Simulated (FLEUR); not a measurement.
CmPd3 under changes of volume

One of the cells (18.186 Å³/atom); the others are scaled copies at fixed shape and fractional positions:

```xyz
4
Lattice="4.1745 0.0000 0.0000 0.0000 4.1745 0.0000 0.0000 0.0000 4.1745" Properties=species:S:1:pos:R:3 pbc="T T T"
Cm    0.0000    0.0000    0.0000
Pd    2.0872    2.0872    0.0000
Pd    2.0872    0.0000    2.0872
Pd    0.0000    2.0872    2.0872
```

```yaml
Program: FLEUR MaX-R8.1 (later development tree)
Functional: PBE
Potentials_or_basis: all-electron
Basis: FLAPW
Kmax: 4.1 1/bohr
k_mesh: 7 × 7 × 7
Occupations: fermi-dirac, width 0.05 eV
Spin: collinear spin, ferromagnetic start
Starting_moments: "[7.0, 0.0, 0.0, 0.0] μB"
```

| volume (Å³/atom) | energy over the lowest point (meV/atom) | moment (μB per cell) |
| --- | --- | --- |
| 17.116 | 22.20 | 6.99 |
| 17.473 | 8.34 | 7.00 |
| 17.830 | ? | ? |
| 18.186 | 0.00 | 7.01 |
| 18.543 | 3.91 | 7.02 |
| 18.899 | 12.56 | 7.02 |

Task: What does the run at 17.830 Å³/atom give?

Result: Energy over the lowest point 1.20 meV/atom; moment 7.00 μB per cell.

Worked out: A Birch-Murnaghan fit of order 3 (a polynomial in V^(-2/3)) to the other rows has its minimum at 18.09 Å³/atom with B0 = V·E''(V) = 123 GPa and B' = 5.2. It gives 1.20 meV/atom at 17.830 Å³/atom, against the run's 1.20. A straight line through the other rows of the moment, of slope 0.0173 μB per Å³/atom, gives 7.00 μB, against the run's 7.00.

Energies are extrapolated to zero smearing.

Caveats: the magnetic or orbital state may not be the lowest.

Time and hardware: 6 timed runs behind this (PBE equation of state; inputs of 4 atoms) took 2.3 to 2.7 min of wall time each (median 2.4 min), on one thread of Intel Xeon 6975P-C (Granite Rapids). Launch command: `inpgen -f crystal.txt -profile fastHighL; fleur_MPI`. The hosts were shared, so the times are rough.
